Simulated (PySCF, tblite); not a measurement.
# C₆H₁₀BBrO: geometry, infrared bands and NMR shifts

Wanted: the infrared bands and NMR shifts of C₆H₁₀BBrO (`CBOC1=CC[C@@H](Br)C1`), by calculation.

Computed with tblite 0.8.0 and PySCF 2.14.0, with density-fitted response routines of our own, on a single molecule in the gas phase. Atoms are numbered from 0 throughout.

**1. Starting geometry**

19 atoms, charge 0, multiplicity 1; geometry from: force field or distance geometry start.

Bonds of the start (Å): C0–B1 1.55, B1–O2 1.47, O2–C3 1.40, C3–C4 1.31, C4–C5 1.51, C5–C6 1.53, C6–Br7 1.93, C6–C8 1.52, C8–C3 1.49, C0–H9 1.14, C0–H10 1.13, C0–H11 1.10, B1–H12 1.22, C4–H13 1.08, C5–H14 1.10, C5–H15 1.11, C6–H16 1.11, C8–H17 1.11, C8–H18 1.09.

**2. Geometry optimisation with GFN2-xTB**

Job settings and geometry (Å):

```
{"job": {"kind": "relax", "xc": "GFN2-xTB", "basis": "xTB"}, "charge": 0, "multiplicity": 1}
C     -2.919000    -0.286700    -0.101800
B     -2.117700    -0.922800     1.057300
O     -0.656800    -1.084300     1.175200
C      0.285500    -0.293700     0.513400
C      0.057300     0.774500    -0.207400
C      1.381500     1.284000    -0.715300
C      2.224800     0.001400    -0.715600
Br     4.119600     0.343000    -0.717400
C      1.744200    -0.610700     0.587300
H     -3.950300    -0.769300    -0.099100
H     -3.166600     0.797000     0.105800
H     -2.486900    -0.403100    -1.107700
H     -2.760800    -1.462800     1.937900
H     -0.873700     1.260900    -0.462200
H      1.306100     1.597600    -1.770000
H      1.813000     2.048700    -0.031100
H      1.883800    -0.582000    -1.590100
H      2.141600    -0.006100     1.429300
H      1.964600    -1.676300     0.703900
```

The run is started by

```console
OMP_NUM_THREADS=1 python probes_run.py task.json out
```

One launch serves the whole session: the jobs run in the order shown.

Log:

```text
step      E/eV     max force
  0    -743.79801    3.032
  1    -744.13167    1.579
  2    -744.25498    1.213
  3    -744.31941    0.812
  4    -744.39195    0.466
  5    -744.40931    0.411
  6    -744.44996    0.349
  7    -744.46138    0.273
  8    -744.47317    0.277
  9    -744.48098    0.282
 10    -744.49207    0.266
 11    -744.50227    0.224
 12    -744.51161    0.227
 13    -744.51933    0.208
 14    -744.52784    0.262
 15    -744.53752    0.231
 16    -744.54575    0.192
 17    -744.55154    0.196
 18    -744.55612    0.146
 19    -744.55978    0.134
 20    -744.56255    0.111
 21    -744.56434    0.096
 22    -744.56551    0.072
 23    -744.56653    0.080
 24    -744.56763    0.082
 25    -744.56891    0.087
 26    -744.57032    0.087
 27    -744.57177    0.094
 28    -744.57321    0.102
 29    -744.57462    0.093
 30    -744.57591    0.084
 31    -744.57714    0.076
 32    -744.57838    0.072
 33    -744.57962    0.084
 34    -744.58081    0.088
 35    -744.58191    0.077
 36    -744.58291    0.070
 37    -744.58393    0.066
 38    -744.58500    0.094
 39    -744.58602    0.085
 40    -744.58689    0.066
 41    -744.58756    0.058
 42    -744.58810    0.049
 43    -744.58860    0.053
 44    -744.58908    0.048
 45    -744.58960    0.057
 46    -744.59021    0.061
 47    -744.59099    0.066
 48    -744.59188    0.054
 49    -744.59270    0.057
 50    -744.59336    0.055
 51    -744.59400    0.063
 52    -744.59476    0.080
 53    -744.59562    0.077
 54    -744.59646    0.067
 55    -744.59717    0.065
 56    -744.59775    0.044
 57    -744.59824    0.048
 58    -744.59861    0.071
 59    -744.59891    0.041
 60    -744.59913    0.027
 61    -744.59927    0.021
 62    -744.59933    0.022
 63    -744.59944    0.021
 64    -744.59952    0.018
 65    -744.59960    0.017
 66    -744.59968    0.017
 67    -744.59975    0.016
 68    -744.59981    0.016
 69    -744.59986    0.016
 70    -744.59991    0.018
 71    -744.59997    0.020
 72    -744.60006    0.019
 73    -744.60018    0.031
 74    -744.60037    0.038
 75    -744.60062    0.041
 76    -744.60093    0.042
 77    -744.60127    0.040
 78    -744.60163    0.046
 79    -744.60203    0.050
 80    -744.60248    0.061
 81    -744.60291    0.062
 82    -744.60347    0.046
 83    -744.60417    0.062
 84    -744.60458    0.055
 85    -744.60512    0.038
 86    -744.60540    0.026
 87    -744.60554    0.029
 88    -744.60564    0.024
 89    -744.60575    0.020
 90    -744.60590    0.018
 91    -744.60598    0.023
 92    -744.60605    0.024
 93    -744.60612    0.021
 94    -744.60621    0.018
 95    -744.60628    0.019
 96    -744.60634    0.021
 97    -744.60640    0.026
 98    -744.60650    0.027
 99    -744.60664    0.028
100    -744.60683    0.027
101    -744.60701    0.030
102    -744.60717    0.026
103    -744.60732    0.027
104    -744.60748    0.025
105    -744.60764    0.033
106    -744.60778    0.034
107    -744.60793    0.036
108    -744.60816    0.037
109    -744.60836    0.026
110    -744.60851    0.023
111    -744.60859    0.018
112    -744.60865    0.020
113    -744.60870    0.017
114    -744.60874    0.012
115    -744.60876    0.012
116    -744.60878    0.011
117    -744.60880    0.009
```

The steps of the relaxation: (not every step is listed)

```csv
step,energy from step 0 (eV),largest force (eV/Å)
0,0.0000,3.0324
1,-0.3337,1.5786
2,-0.4570,1.2132
3,-0.5214,0.8119
4,-0.5939,0.4661
5,-0.6113,0.4109
6,-0.6520,0.3488
7,-0.6634,0.2729
8,-0.6752,0.2773
18,-0.7581,0.1458
28,-0.7752,0.1019
38,-0.7870,0.0940
48,-0.7939,0.0545
58,-0.8006,0.0710
68,-0.8018,0.0164
78,-0.8036,0.0460
88,-0.8076,0.0244
98,-0.8085,0.0266
108,-0.8102,0.0374
112,-0.8106,0.0204
113,-0.8107,0.0170
114,-0.8107,0.0121
115,-0.8107,0.0121
116,-0.8108,0.0107
117,-0.8108,0.0091
```

Close pairs (by a distance rule), those that changed most:

| bond | before (Å) | after (Å) | change (Å) |
| --- | --- | --- | --- |
| B1–O2 | 1.475 | 1.336 | -0.139 |
| C0–H9 | 1.139 | 1.087 | -0.051 |
| O2–C3 | 1.397 | 1.351 | -0.045 |
| B1–H12 | 1.217 | 1.174 | -0.042 |
| C0–H10 | 1.131 | 1.089 | -0.042 |
| C0–B1 | 1.546 | 1.586 | +0.040 |
| C6–Br7 | 1.925 | 1.957 | +0.031 |
| C3–C4 | 1.309 | 1.329 | +0.020 |

The next job starts from the end point, and lists it.

**3. Vibrational analysis with GFN2-xTB**

Job settings and geometry (Å):

```
{"job": {"kind": "ir", "xc": "GFN2-xTB", "basis": "xTB"}, "charge": 0, "multiplicity": 1}
C     -2.799625    -0.542704    -0.149852
B     -2.061962    -0.775918     1.235175
O     -0.762069    -0.558783     1.453003
C      0.158798    -0.033377     0.615223
C      0.110079     1.096607    -0.082508
C      1.402874     1.356024    -0.799821
C      2.106612    -0.005219    -0.724048
Br     4.050451     0.167228    -0.580411
C      1.494152    -0.727809     0.476994
H     -3.461037    -1.372484    -0.386817
H     -3.431337     0.342247    -0.091812
H     -2.119325    -0.400451    -0.986999
H     -2.634164    -1.187396     2.174489
H     -0.711176     1.788327    -0.112727
H      1.257432     1.687253    -1.829253
H      1.975363     2.130895    -0.280201
H      1.942346    -0.574086    -1.640710
H      2.084015    -0.579483     1.385852
H      1.388770    -1.801622     0.316963
```

Log:

```text
mode    cm-1     km/mol
  1      27.0      0.42
  2      59.5      2.85
  3      94.5      1.01
  4     121.4      1.41
  5     160.3      2.57
  6     218.1      1.11
  7     259.3      6.14
  8     277.7      0.97
  9     378.3      2.76
 10     453.3      5.53
 11     477.4      2.38
 12     522.1      1.42
 13     605.4     10.24
 14     648.2     10.03
 15     724.3      0.09
 16     783.7     22.17
 17     815.7      9.08
 18     884.0    108.05
 19     893.6      5.77
 20     916.2      1.57
 21     944.5      3.18
 22     988.7     44.12
 23    1005.7     11.63
 24    1023.3      9.13
 25    1062.0     13.89
 26    1100.4      3.81
 27    1113.7      7.26
 28    1153.8      5.42
 29    1189.7     65.38
 30    1221.5     10.58
 31    1229.4     31.67
 32    1280.0     19.46
 33    1285.8     23.34
 34    1290.3     22.47
 35    1330.7    590.93
 36    1385.6     33.82
 37    1463.2      5.60
 38    1474.3      1.27
 39    1491.4      1.55
 40    1497.4      0.63
 41    1708.2     72.56
 42    2609.5    180.73
 43    2937.8     16.02
 44    2953.7      2.17
 45    2964.7     27.07
 46    2986.7     24.96
 47    2993.3     15.73
 48    3015.2     27.09
 49    3030.6     34.96
 50    3039.9     22.75
 51    3146.0     21.62
```

The strongest bands and the atoms that carry them (share of the mass-weighted mode):

```csv
cm⁻¹,km/mol,atoms
884,108.0,"B1 26 %, H10 20 %, H12 18 %, H9 17 %"
989,44.1,"B1 31 %, H11 26 %, C0 22 %"
1190,65.4,"C3 22 %, B1 14 %, H12 13 %"
1331,590.9,"B1 39 %, O2 38 %, C3 14 %"
1386,33.8,"H10 29 %, H9 28 %, H11 25 %, C0 19 %"
1708,72.6,"C3 54 %, C4 41 %"
2610,180.7,H12 92 %
3031,35.0,H11 88 %
```

**4. Shielding tensors: PBE0/pcSseg-1**

Settings changed since step 3:

```diff
@@ -1,2 +1,2 @@
-{"job": {"kind": "ir", "xc": "GFN2-xTB", "basis": "xTB"}, "charge": 0, "multiplicity": 1}
+{"job": {"kind": "nmr", "xc": "PBE0", "basis": "pcSseg-1"}, "charge": 0, "multiplicity": 1}
 C     -2.799625    -0.542704    -0.149852
```

Method: GIAO PBE0/pcSseg-1 NMR shielding, non-relativistic, gas phase.

Log:

```text
coarse grid: 73496 points
cycle   1  E = -2907.8167586429  dE =  4.320e-02  |g| = 9.004e-01  |ddm| = 3.973e+00
cycle   2  E = -2907.7812456299  dE =  3.551e-02  |g| = 8.388e-01  |ddm| = 1.027e+00
cycle   3  E = -2907.8925107114  dE = -1.113e-01  |g| = 2.436e-01  |ddm| = 7.236e-01
cycle   4  E = -2907.9016635206  dE = -9.153e-03  |g| = 6.464e-02  |ddm| = 1.725e-01
cycle   5  E = -2907.9024019221  dE = -7.384e-04  |g| = 1.945e-02  |ddm| = 5.993e-02
cycle   6  E = -2907.9024853268  dE = -8.340e-05  |g| = 6.426e-03  |ddm| = 2.216e-02
cycle   7  E = -2907.9024955920  dE = -1.027e-05  |g| = 9.611e-04  |ddm| = 6.272e-03
cycle   8  E = -2907.9024957742  dE = -1.822e-07  |g| = 3.987e-04  |ddm| = 1.284e-03
final grid: 156464 points
cycle   9  E = -2907.9025489919  dE = -5.185e-08  |g| = 5.595e-04  |ddm| = 2.760e-03
cycle  10  E = -2907.9025488796  dE =  1.123e-07  |g| = 8.714e-04  |ddm| = 1.406e-03
cycle  11  E = -2907.9025490732  dE = -1.935e-07  |g| = 4.332e-05  |ddm| = 8.542e-04
cycle  12  E = -2907.9025490735  dE = -3.752e-10  |g| = 1.140e-05  |ddm| = 4.686e-05
converged SCF energy = -2907.9025490735

GIAO shielding tensors (ppm)
atom      isotropic    diamagn.    paramagn.     s11        s22        s33       span
  0 C      182.279     255.607     -73.328    161.239    187.267    198.330     37.091
  1 B       51.288     191.639    -140.351     -4.174     58.082     99.956    104.130
  2 O       80.660     395.260    -314.600    -85.564     59.123    268.422    353.987
  3 C       25.947     253.134    -227.186    -72.085     69.652     80.275    152.360
  4 C       72.398     257.493    -185.094    -14.528     92.213    139.510    154.038
  5 C      140.401     247.236    -106.834    109.338    139.906    171.960     62.622
  6 C      130.437     244.993    -114.557     95.611    133.623    162.076     66.465
  7 Br    2136.016    3120.259    -984.243   1693.460   1724.002   2990.585   1297.125
  8 C      137.053     246.576    -109.523    104.988    136.193    169.978     64.989
  9 H       31.168      29.249       1.919     27.484     28.331     37.689     10.205
 10 H       31.460      30.361       1.099     27.138     29.576     37.667     10.528
 11 H       30.906      34.963      -4.057     25.731     31.241     35.746     10.014
 12 H       26.346      29.563      -3.217     24.558     25.745     28.735      4.177
 13 H       26.932      34.356      -7.425     24.001     27.214     29.579      5.579
 14 H       28.638      29.562      -0.924     24.505     27.316     34.092      9.587
 15 H       28.635      29.061      -0.426     23.787     29.723     32.395      8.608
 16 H       27.166      29.174      -2.008     22.169     26.748     32.581     10.412
 17 H       28.412      28.665      -0.253     23.515     30.067     31.652      8.136
 18 H       28.916      29.958      -1.042     25.014     28.182     33.553      8.539
```

Run time: 99 s. Hardware: 1 thread of Arm Neoverse N1, shared host; peak memory 1.1 GiB.

The references, computed at this level on geometries of the same kind, shield at (ppm): ¹H TMS 31.72, ¹³C TMS 186.9, ¹⁷O H2O 336.1, ¹¹B BF3·OEt2 100.1, ⁷⁹Br HBr 2622. Their shielding less the atom's gives the shift. The references are single molecules in the gas phase, so shifts against H2O, NH3, PH3, H3PO4 or CFCl3 are not on the usual liquid scales and can be off by tens of ppm. Atoms listed in one row are averaged.

| atoms | environment | σ (ppm) | δ (ppm) | δ scaled to CDCl3 |
| --- | --- | --- | --- | --- |
| C3 | alkene carbon bearing oxygen | 25.9 | 161.0 | 155.2 |
| C4 | β carbon of an enol-ether or enamine type C=C | 72.4 | 114.5 | 109.9 |
| C6 | sp3 CH bonded to Br | 130.4 | 56.5 | 38.4 |
| C8 | allylic sp3 CH2 | 137.1 | 49.9 | 46.8 |
| C5 | allylic sp3 CH2 | 140.4 | 46.5 | 43.5 |
| C0 | methyl carbon bonded to B | 182.3 | 4.6 | 2.6 |
| H12 | hydrogen on a boron bonded to C, O | 26.35 | 5.37 | – |
| H13 | hydrogen on a β carbon of an enol-ether or enamine type C=C | 26.93 | 4.79 | 4.62 |
| H16 | hydrogen on an sp3 CH bonded to Br | 27.17 | 4.55 | 4.40 |
| H17 | hydrogen on an allylic sp3 CH2 | 28.41 | 3.31 | 3.22 |
| H15 | hydrogen on an allylic sp3 CH2 | 28.63 | 3.08 | 3.01 |
| H14 | hydrogen on an allylic sp3 CH2 | 28.64 | 3.08 | 3.01 |
| H18 | hydrogen on an allylic sp3 CH2 | 28.92 | 2.80 | 2.75 |
| H9, H10, H11 | hydrogen on a methyl carbon bonded to B | 31.18 | 0.54 | 0.61 |
| B1 | boron bonded to C, O, H | 51.3 | 48.8 | – |
| O2 | oxygen bonded to C, B | 80.7 | 255.4 | – |
| Br7 | bromine bonded to C | 2136 | 486 | – |

The scaled column applies a straight-line fit of computed shieldings to shifts measured in CDCl3, with any fitted terms for Cl, Br or S neighbours (root-mean-square error 0.16 ppm for H, 1.9 ppm for C).

Charges from the same density, by scheme (e):

```csv
atoms,Mulliken,IAO,Hirshfeld,ESP fit
C0,-0.56,-0.60,-0.20,-0.74
B1,0.39,0.29,0.20,0.70
O2,-0.46,-0.31,-0.13,-0.59
C3,0.14,0.20,0.09,0.57
C4,-0.17,-0.22,-0.07,-0.42
C5,-0.06,-0.26,-0.08,0.01
C6,-0.30,-0.13,0.01,-0.37
Br7,-0.13,-0.08,-0.06,-0.10
C8,-0.06,-0.28,-0.08,-0.10
```

Mayer bond orders: C0–B1 1.02, B1–O2 1.21, O2–C3 0.88, C3–C4 1.82, C4–C5 1.02, C5–C6 0.96, C6–Br7 1.01, C6–C8 0.95, C8–C3 1.04.

Ring of atoms C3, C4, C5, C6, C8: NICS(0) -3.9, NICS(1) -2.7, NICS(1)zz -0.2 ppm (means of both faces; NICS(1) differs between them: -3.9 and -1.6).

Orbitals, density, ELF and potential are computed afterwards from the orbital file.

Frontier orbitals at PBE0/pcSseg-1, with the share of their density that lies nearest to each atom:

```
orbital  energy (eV)                    lies on
   HOMO        -7.07  C4 33 %; C3 25 %; O2 11 %
   LUMO        -0.32  B1 39 %; H12 12 %; O2 9 %
```

ELF in a plane through or near 6 of the atoms.

Values, 10 rows by 14 columns:
```
0.00 0.00 0.00 0.00 0.00 0.00 0.00 0.00 0.00 0.00 0.00 0.00 0.00 0.00
0.00 0.00 0.00 0.00 0.00 0.00 0.00 0.00 0.00 0.00 0.00 0.00 0.00 0.00
0.00 0.00 0.00 0.00 0.04 0.11 0.01 0.48 0.04 0.00 0.03 0.00 0.00 0.00
0.00 0.00 0.01 0.01 0.82 0.53 0.43 0.99 0.45 0.18 0.98 0.65 0.00 0.00
0.00 0.13 0.63 0.23 0.55 0.54 0.50 0.52 0.02 0.25 0.57 0.18 0.00 0.00
0.00 0.24 0.82 0.82 0.09 0.05 0.49 0.34 0.50 0.21 0.36 0.02 0.00 0.00
0.00 0.12 0.72 0.85 0.03 0.89 0.55 0.42 0.31 0.32 1.00 0.93 0.00 0.00
0.00 0.02 0.37 0.54 0.08 1.00 0.61 0.12 0.71 0.22 1.00 0.94 0.00 0.00
0.00 0.00 0.00 0.00 0.01 0.25 0.03 0.00 0.01 0.01 0.15 0.01 0.00 0.00
0.00 0.00 0.00 0.00 0.00 0.00 0.00 0.00 0.00 0.00 0.00 0.00 0.00 0.00
```
The map spans 13.3 Å across and 9.3 Å up, centred on the molecule. Atoms in the plane (x, y in Å): O2 (1.1, -1.1), C3 (0.0, -0.4), C4 (-0.3, 0.8), H12 (3.2, -1.5), H13 (0.3, 1.6), H17 (-1.6, -1.8).

log10 of the density (e/Å³) in the same plane.

Values, 10 rows by 14 columns:
```
-4.0 -4.0 -4.0 -4.0 -4.0 -4.0 -4.0 -4.0 -4.0 -4.0 -4.0 -4.0 -4.0 -4.0
-4.0 -4.0 -4.0 -4.0 -3.2 -2.9 -3.3 -3.4 -3.9 -4.0 -4.0 -4.0 -4.0 -4.0
-4.0 -4.0 -4.0 -3.0 -2.0 -1.6 -2.0 -1.7 -2.4 -3.0 -2.7 -3.2 -4.0 -4.0
-4.0 -3.6 -2.8 -2.1 -0.5 -0.2 -0.4  0.0 -1.3 -1.7 -1.0 -1.9 -3.5 -4.0
-4.0 -2.2 -1.4 -1.2 -0.5 -0.1  0.2  0.1 -1.4 -1.0 -0.8 -1.7 -3.3 -4.0
-3.5 -1.7 -0.7 -0.4 -1.1 -1.0 -0.2  0.2 -0.3 -0.4 -0.7 -1.9 -3.2 -4.0
-3.7 -1.9 -0.9 -0.6 -1.2 -0.2 -0.3 -0.2  1.2 -0.1  0.2 -1.3 -3.0 -4.0
-3.9 -2.6 -1.7 -1.5 -1.5 -0.1 -0.8 -1.3 -0.6 -1.1 -0.6 -1.7 -3.2 -4.0
-4.0 -4.0 -3.3 -3.1 -2.7 -2.0 -2.3 -2.9 -2.7 -2.7 -2.5 -2.9 -4.0 -4.0
-4.0 -4.0 -4.0 -4.0 -4.0 -3.8 -4.0 -4.0 -4.0 -4.0 -4.0 -4.0 -4.0 -4.0
```
The map spans 13.3 Å across and 9.3 Å up, centred on the molecule. Atoms in the plane (x, y in Å): O2 (1.1, -1.1), C3 (0.0, -0.4), C4 (-0.3, 0.8), H12 (3.2, -1.5), H13 (0.3, 1.6), H17 (-1.6, -1.8).

On the surface of density 0.002 e/bohr³ the electrostatic potential runs from -0.82 V near O2 to 1.07 V near B1.

**5. Results**

| quantity | value |
| --- | --- |
| strongest single infrared mode (GFN2-xTB) | 1331 cm⁻¹, 591 km/mol |
| zero-point energy (GFN2-xTB) | 93.3 kcal/mol |
| ¹³C shifts against TMS (PBE0/pcSseg-1) | 161.0, 114.5, 56.5, 49.9, 46.5, 4.6 ppm |
| ¹H shifts against TMS (PBE0/pcSseg-1, means over atoms taken as alike) | 5.37, 4.79, 4.55, 3.31, 3.08, 3.08, 2.80, 0.54 ppm |
| ¹¹B shifts against BF3·OEt2 (PBE0/pcSseg-1) | 48.8 ppm |
| ¹⁷O shifts against H2O (PBE0/pcSseg-1) | 255.4 ppm |
| ⁷⁹Br shifts against HBr (PBE0/pcSseg-1) | 486 ppm |
| surface potential, least and greatest | -0.82 V and 1.07 V |

In words: Over 117 steps the energy fell by 0.811 eV; of the close pairs, B1–O2 changed most, 1.475 to 1.336 Å. All 51 modes are real, so the xTB geometry is a minimum. The strongest single mode, at 1331 cm⁻¹, moves mainly B1 and O2. GFN2-xTB is a fitted tight-binding method: band positions and strengths are rough. Its intensities can rank the bands wrongly. C6 stands next to heavy halogen, whose spin-orbit shielding this run leaves out, so the computed shift lies too far downfield, most of all for carbon beside Br or I. The most deshielded carbon is C3 (alkene carbon bearing oxygen), at 161.0 ppm: an sp2 carbon further deshielded by the attached heteroatom. At PBE0/pcSseg-1: The largest span, 1297 ppm, is at Br7, where the paramagnetic term is -984 ppm. At PBE0/pcSseg-1, counted by nearest atom on the grid, the HOMO lies on C4 33 %; C3 25 %, the LUMO on B1 39 %; H12 12 %. Spin-orbit coupling is left out, which matters for shieldings and couplings at and beside the heavy atoms.
